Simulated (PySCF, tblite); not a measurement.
# C₃H₁₀GeO₂Si: geometry, infrared bands and NMR shifts

Wanted: the infrared bands and NMR shifts of C₃H₁₀GeO₂Si (`[GeH3][O]C[SiH]1COC1`), by calculation.

Computed with tblite 0.8.0 and PySCF 2.14.0, with density-fitted response routines of our own, on a single molecule in the gas phase. Atoms are numbered from 0 throughout.

**1. Starting geometry**

17 atoms, charge 0, multiplicity 1; geometry from: force field or distance geometry start.

Bonds of the start (Å): Ge0–O1 1.80, O1–C2 1.40, C2–Si3 1.85, Si3–C4 1.84, C4–O5 1.39, O5–C6 1.40, C6–Si3 1.85, Ge0–H7 1.55, Ge0–H8 1.57, Ge0–H9 1.56, C2–H10 1.12, C2–H11 1.12, Si3–H12 1.46, C4–H13 1.11, C4–H14 1.13, C6–H15 1.11, C6–H16 1.12.

**2. Geometry optimisation with GFN2-xTB**

The job: settings as JSON, then the geometry in Å.

```
{"job": {"kind": "relax", "xc": "GFN2-xTB", "basis": "xTB"}, "charge": 0, "multiplicity": 1}
Ge     2.471200    -0.124100    -0.012000
O      1.231600    -1.086800    -0.896000
C      0.273200    -1.450800     0.050700
Si    -0.447600     0.119500     0.706000
C     -0.964300     1.280900    -0.620200
O     -2.090900     0.487400    -0.807200
C     -2.289700     0.167300     0.542800
H      2.741300     1.256200    -0.665800
H      3.765400    -1.007700    -0.102500
H      1.996300     0.023000     1.468200
H     -0.534100    -2.017600    -0.486400
H      0.743400    -2.064900     0.856600
H      0.121000     0.696800     1.919300
H     -1.164900     2.305200    -0.241300
H     -0.306900     1.258600    -1.535000
H     -2.760300    -0.826400     0.654700
H     -2.791800     0.995500     1.106700
```

Launch:

```
$ OMP_NUM_THREADS=1 python probes_run.py task.json out
```

This one command runs all jobs of the session in turn.

The program printed:

```text
step      E/eV     max force
  0    -631.60764    3.229
  1    -631.93146    0.983
  2    -632.07203    0.911
  3    -632.25403    0.926
  4    -632.32753    0.865
  5    -632.38613    0.578
  6    -632.42143    0.485
  7    -632.47812    0.590
  8    -632.52220    0.552
  9    -632.56003    0.421
 10    -632.59530    0.500
 11    -632.63593    0.508
 12    -632.67980    0.573
 13    -632.72266    0.490
 14    -632.75295    0.312
 15    -632.77003    0.300
 16    -632.78295    0.265
 17    -632.79384    0.227
 18    -632.80256    0.211
 19    -632.81003    0.221
 20    -632.81763    0.291
 21    -632.82682    0.384
 22    -632.83735    0.343
 23    -632.84704    0.231
 24    -632.85493    0.206
 25    -632.86211    0.215
 26    -632.86959    0.220
 27    -632.87734    0.190
 28    -632.88404    0.185
 29    -632.88958    0.168
 30    -632.89524    0.184
 31    -632.89971    0.211
 32    -632.90353    0.216
 33    -632.90734    0.133
 34    -632.91054    0.138
 35    -632.91274    0.137
 36    -632.91737    0.169
 37    -632.92247    0.167
 38    -632.92801    0.172
 39    -632.93236    0.172
 40    -632.93627    0.155
 41    -632.94014    0.197
 42    -632.94330    0.164
 43    -632.94558    0.105
 44    -632.94741    0.136
 45    -632.94912    0.160
 46    -632.95137    0.173
 47    -632.95480    0.113
 48    -632.95634    0.107
 49    -632.95786    0.088
 50    -632.95865    0.077
 51    -632.95925    0.060
 52    -632.95983    0.065
 53    -632.96046    0.066
 54    -632.96093    0.052
 55    -632.96120    0.042
 56    -632.96141    0.034
 57    -632.96168    0.046
 58    -632.96206    0.053
 59    -632.96243    0.047
 60    -632.96270    0.045
 61    -632.96289    0.034
 62    -632.96311    0.033
 63    -632.96345    0.044
 64    -632.96395    0.058
 65    -632.96454    0.055
 66    -632.96508    0.065
 67    -632.96561    0.060
 68    -632.96617    0.065
 69    -632.96673    0.083
 70    -632.96724    0.066
 71    -632.96766    0.039
 72    -632.96806    0.042
 73    -632.96855    0.054
 74    -632.96918    0.073
 75    -632.96984    0.069
 76    -632.97038    0.056
 77    -632.97071    0.069
 78    -632.97081    0.064
 79    -632.97102    0.027
 80    -632.97110    0.020
 81    -632.97119    0.017
 82    -632.97126    0.025
 83    -632.97134    0.023
 84    -632.97139    0.017
 85    -632.97143    0.015
 86    -632.97147    0.013
 87    -632.97149    0.011
 88    -632.97151    0.009
```

Hardware: 1 thread of Arm Neoverse N1, shared host.

The steps of the relaxation: (not every step is listed)

| step | energy from step 0 (eV) | largest force (eV/Å) |
| --- | --- | --- |
| 0 | 0.0000 | 3.2294 |
| 1 | -0.3238 | 0.9835 |
| 2 | -0.4644 | 0.9112 |
| 3 | -0.6464 | 0.9263 |
| 4 | -0.7199 | 0.8647 |
| 5 | -0.7785 | 0.5781 |
| 6 | -0.8138 | 0.4853 |
| 7 | -0.8705 | 0.5899 |
| 8 | -0.9146 | 0.5516 |
| 15 | -1.1624 | 0.3005 |
| 22 | -1.2297 | 0.3427 |
| 29 | -1.2819 | 0.1679 |
| 36 | -1.3097 | 0.1695 |
| 43 | -1.3379 | 0.1046 |
| 50 | -1.3510 | 0.0772 |
| 57 | -1.3540 | 0.0464 |
| 64 | -1.3563 | 0.0576 |
| 71 | -1.3600 | 0.0386 |
| 78 | -1.3632 | 0.0641 |
| 83 | -1.3637 | 0.0230 |
| 84 | -1.3638 | 0.0170 |
| 85 | -1.3638 | 0.0148 |
| 86 | -1.3638 | 0.0128 |
| 87 | -1.3639 | 0.0110 |
| 88 | -1.3639 | 0.0091 |

Close pairs (by a distance rule), those that changed most:

| bond | before (Å) | after (Å) | change (Å) |
| --- | --- | --- | --- |
| Si3–C4 | 1.837 | 1.924 | +0.087 |
| Ge0–H8 | 1.570 | 1.488 | -0.082 |
| Si3–C6 | 1.850 | 1.918 | +0.068 |
| Ge0–O1 | 1.801 | 1.741 | -0.060 |
| C2–Si3 | 1.848 | 1.904 | +0.056 |
| Ge0–H9 | 1.561 | 1.506 | -0.056 |
| Ge0–H7 | 1.551 | 1.505 | -0.046 |
| C4–O5 | 1.391 | 1.433 | +0.043 |

The next job starts from the end point, and lists it.

**3. Infrared spectrum with GFN2-xTB**

The job: settings as JSON, then the geometry in Å.

```
{"job": {"kind": "ir", "xc": "GFN2-xTB", "basis": "xTB"}, "charge": 0, "multiplicity": 1}
Ge     2.782417    -0.146825     0.121047
O      1.676113    -1.467403    -0.132765
C      0.286023    -1.539676     0.145686
Si    -0.537452     0.107725     0.627197
C     -1.041536     1.360343    -0.742892
O     -2.430208     1.246221    -0.406225
C     -2.452394     0.187503     0.557869
H      2.273623     1.095702    -0.558735
H      3.997527    -0.727671    -0.510915
H      2.968388     0.130839     1.589419
H     -0.190668    -1.971895    -0.742647
H      0.145138    -2.260947     0.959696
H      0.066957     0.699962     1.832368
H     -0.717132     2.398468    -0.635830
H     -0.878294     1.057700    -1.783344
H     -2.988475    -0.677805     0.158403
H     -2.967024     0.519789     1.460144
```

The program printed:

```text
mode    cm-1     km/mol
  1      19.4      0.85
  2      53.4     11.18
  3      65.6      6.21
  4      89.2      0.83
  5     135.8      3.24
  6     160.5      1.65
  7     180.3      0.49
  8     320.1      1.76
  9     484.8     84.43
 10     513.6     18.00
 11     531.6     83.02
 12     562.0     87.16
 13     611.3     33.97
 14     624.0    218.38
 15     685.1     83.79
 16     705.8     26.29
 17     708.8      3.71
 18     743.4    109.12
 19     764.2    184.59
 20     774.2     23.08
 21     799.0    205.61
 22     832.1     14.22
 23     838.7    216.10
 24     971.5     55.98
 25    1031.8     70.82
 26    1062.5    116.43
 27    1128.2      3.96
 28    1140.0     16.76
 29    1195.1      9.27
 30    1210.7      0.19
 31    1218.8      1.24
 32    1272.6      1.37
 33    1457.3      2.35
 34    1461.6      0.24
 35    1475.0      0.18
 36    1911.9    113.27
 37    1968.2    504.13
 38    2097.2    369.97
 39    2175.1    315.15
 40    2876.4     36.24
 41    2887.9     48.58
 42    2899.0     22.06
 43    2913.3     68.72
 44    2931.2     30.22
 45    2957.5     33.71
```

Hardware: 1 thread of Arm Neoverse N1, shared host.

Which atoms move in the most intense modes:

| cm⁻¹ | km/mol | atoms |
| --- | --- | --- |
| 624 | 218.4 | H12 28 %, H8 11 %, O1 11 % |
| 764 | 184.6 | H8 26 %, H7 18 %, H9 14 % |
| 799 | 205.6 | H8 49 %, H9 19 %, H7 15 % |
| 839 | 216.1 | H9 35 %, H7 30 % |
| 1062 | 116.4 | C2 49 %, O1 47 % |
| 1968 | 504.1 | H7 53 %, H9 45 % |
| 2097 | 370.0 | H8 93 % |
| 2175 | 315.1 | H12 96 % |

**4. Nuclear shieldings: PBE0/pcSseg-1**

Same as in step 3 but for these lines:

```diff
@@ -1,2 +1,2 @@
-{"job": {"kind": "ir", "xc": "GFN2-xTB", "basis": "xTB"}, "charge": 0, "multiplicity": 1}
+{"job": {"kind": "nmr", "xc": "PBE0", "basis": "pcSseg-1"}, "charge": 0, "multiplicity": 1}
 Ge     2.782417    -0.146825     0.121047
```

With the program's defaults for keys left out, this is: GIAO PBE0/pcSseg-1 NMR shielding, non-relativistic, gas phase.

The program printed:

```text
coarse grid: 64448 points
cycle   1  E = -2636.0864025442  dE =  1.410e-01  |g| = 1.204e+00  |ddm| = 3.784e+00
cycle   2  E = -2635.7401908595  dE =  3.462e-01  |g| = 1.783e+00  |ddm| = 2.190e+00
cycle   3  E = -2636.2503980098  dE = -5.102e-01  |g| = 2.887e-01  |ddm| = 1.653e+00
cycle   4  E = -2636.2638152232  dE = -1.342e-02  |g| = 8.623e-02  |ddm| = 2.310e-01
cycle   5  E = -2636.2647124121  dE = -8.972e-04  |g| = 2.318e-02  |ddm| = 7.633e-02
cycle   6  E = -2636.2648025772  dE = -9.017e-05  |g| = 8.551e-03  |ddm| = 2.481e-02
cycle   7  E = -2636.2648134479  dE = -1.087e-05  |g| = 1.065e-03  |ddm| = 6.058e-03
cycle   8  E = -2636.2648136690  dE = -2.211e-07  |g| = 4.344e-04  |ddm| = 1.342e-03
final grid: 134728 points
cycle   9  E = -2636.2648606031  dE = -3.354e-08  |g| = 5.182e-04  |ddm| = 1.910e-03
cycle  10  E = -2636.2648605593  dE =  4.381e-08  |g| = 6.795e-04  |ddm| = 9.743e-04
cycle  11  E = -2636.2648606675  dE = -1.082e-07  |g| = 5.172e-05  |ddm| = 5.255e-04
cycle  12  E = -2636.2648606679  dE = -4.461e-10  |g| = 7.902e-06  |ddm| = 4.222e-05
converged SCF energy = -2636.2648606679

GIAO shielding tensors (ppm)
atom      isotropic    diamagn.    paramagn.     s11        s22        s33       span
  0 Ge    1409.413    2756.861   -1347.448   1288.691   1305.356   1634.194    345.503
  1 O      365.755     399.869     -34.114    295.424    375.335    426.506    131.082
  2 C      125.030     250.092    -125.063     91.192    102.422    181.476     90.284
  3 Si     352.086     880.337    -528.251    309.120    360.556    386.581     77.461
  4 C      115.676     252.993    -137.316     69.054     94.979    182.995    113.941
  5 O      320.603     394.092     -73.489    236.027    334.326    391.457    155.430
  6 C      120.895     254.303    -133.408     73.517     98.859    190.310    116.794
  7 H       27.032      29.839      -2.808     20.276     24.321     36.497     16.220
  8 H       27.135      28.403      -1.267     19.961     22.589     38.856     18.894
  9 H       26.691      28.853      -2.163     20.353     22.420     37.299     16.946
 10 H       26.895      30.906      -4.010     22.088     25.692     32.907     10.819
 11 H       27.356      29.701      -2.345     23.055     26.701     32.312      9.257
 12 H       25.786      29.926      -4.140     22.617     26.254     28.487      5.870
 13 H       27.022      30.923      -3.901     23.627     26.217     31.222      7.595
 14 H       26.829      31.764      -4.935     23.080     26.404     31.004      7.924
 15 H       27.264      30.748      -3.484     23.654     26.259     31.880      8.226
 16 H       27.245      29.961      -2.716     23.869     25.652     32.216      8.347
```

Run time: 64 s. Hardware: 1 thread of Arm Neoverse N1, shared host; peak memory 0.84 GiB.

Shifts follow as δ = σ(reference) − σ, with reference shieldings (ppm) from runs at the same level and on the same kind of geometry: ¹H TMS 31.72, ¹³C TMS 186.9, ²⁹Si TMS 349.2, ¹⁷O H2O 336.1, ⁷³Ge GeMe4 1331. The references are single molecules in the gas phase, so shifts against H2O, NH3, PH3, H3PO4 or CFCl3 are not on the usual liquid scales and can be off by tens of ppm. Atoms listed in one row are averaged.

| atoms | environment | σ (ppm) | δ (ppm) |
| --- | --- | --- | --- |
| C4, C6 | sp3 CH2 bonded to O and Si | 118.3 | 68.6 |
| C2 | sp3 CH2 bonded to O and Si | 125.0 | 61.9 |
| H12 | hydrogen on a silicon bonded to 3 C, in a 4-membered ring | 25.79 | 5.93 |
| H7, H8, H9 | hydrogen on a germanium bonded to O | 26.95 | 4.76 |
| H14, H15 | hydrogen on an sp3 CH2 bonded to O and Si | 27.05 | 4.67 |
| H10, H11 | hydrogen on an sp3 CH2 bonded to O and Si | 27.13 | 4.59 |
| H13, H16 | hydrogen on an sp3 CH2 bonded to O and Si | 27.13 | 4.58 |
| Ge0 | germanium bonded to O, 3 H | 1409 | -78 |
| O5 | ether oxygen | 320.6 | 15.5 |
| O1 | oxygen bonded to C, Ge | 365.8 | -29.7 |
| Si3 | silicon bonded to 3 C, H, in a 4-membered ring | 352.1 | -2.9 |

Charges from the same density, by scheme (e):

| atoms | Mulliken | IAO | Hirshfeld | ESP fit |
| --- | --- | --- | --- | --- |
| Ge0 | 0.49 | 0.72 | 0.38 | 0.51 |
| O1 | -0.73 | -0.62 | -0.25 | -0.41 |
| C2 | -0.16 | -0.32 | -0.09 | -0.16 |
| Si3 | 0.61 | 0.81 | 0.36 | 0.44 |
| C4, C6 | -0.20 | -0.32 | -0.09 | -0.08 |
| O5 | -0.51 | -0.40 | -0.17 | -0.36 |

Mayer bond orders: Ge0–O1 0.83, O1–C2 0.87, C2–Si3 0.93, Si3–C4 0.94, C4–O5 0.90, O5–C6 0.90, C6–Si3 0.94.

Ring of atoms Si3, C4, O5, C6: NICS(0) 2.3, NICS(1) 1.3, NICS(1)zz 6.7 ppm (means of both faces).

**5. Outcome**

| quantity | value |
| --- | --- |
| strongest single infrared mode (GFN2-xTB) | 1968 cm⁻¹, 504 km/mol |
| zero-point energy (GFN2-xTB) | 73.5 kcal/mol |
| ¹³C shifts against TMS (PBE0/pcSseg-1, means over atoms taken as alike) | 68.6, 61.9 ppm |
| ¹H shifts against TMS (PBE0/pcSseg-1, means over atoms taken as alike) | 5.93, 4.76, 4.67, 4.59, 4.58 ppm |
| ⁷³Ge shifts against GeMe4 (PBE0/pcSseg-1) | -78 ppm |
| ¹⁷O shifts against H2O (PBE0/pcSseg-1) | 15.5, -29.7 ppm |
| ²⁹Si shifts against TMS (PBE0/pcSseg-1) | -2.9 ppm |

Relaxing lowered the energy by 1.364 eV in 88 steps; the close pair that moved most is Si3–C4, from 1.837 to 1.924 Å. All 45 modes are real, so the xTB geometry is a minimum. The strongest single mode, at 1968 cm⁻¹, moves mainly H7 and H9. GFN2-xTB is a fitted tight-binding method: band positions and strengths are rough. Its intensities can rank the bands wrongly. At PBE0/pcSseg-1: The largest span, 346 ppm, is at Ge0, where the paramagnetic term is -1347 ppm. Spin-orbit coupling is left out, which matters for shieldings and couplings at and beside the heavy atoms.
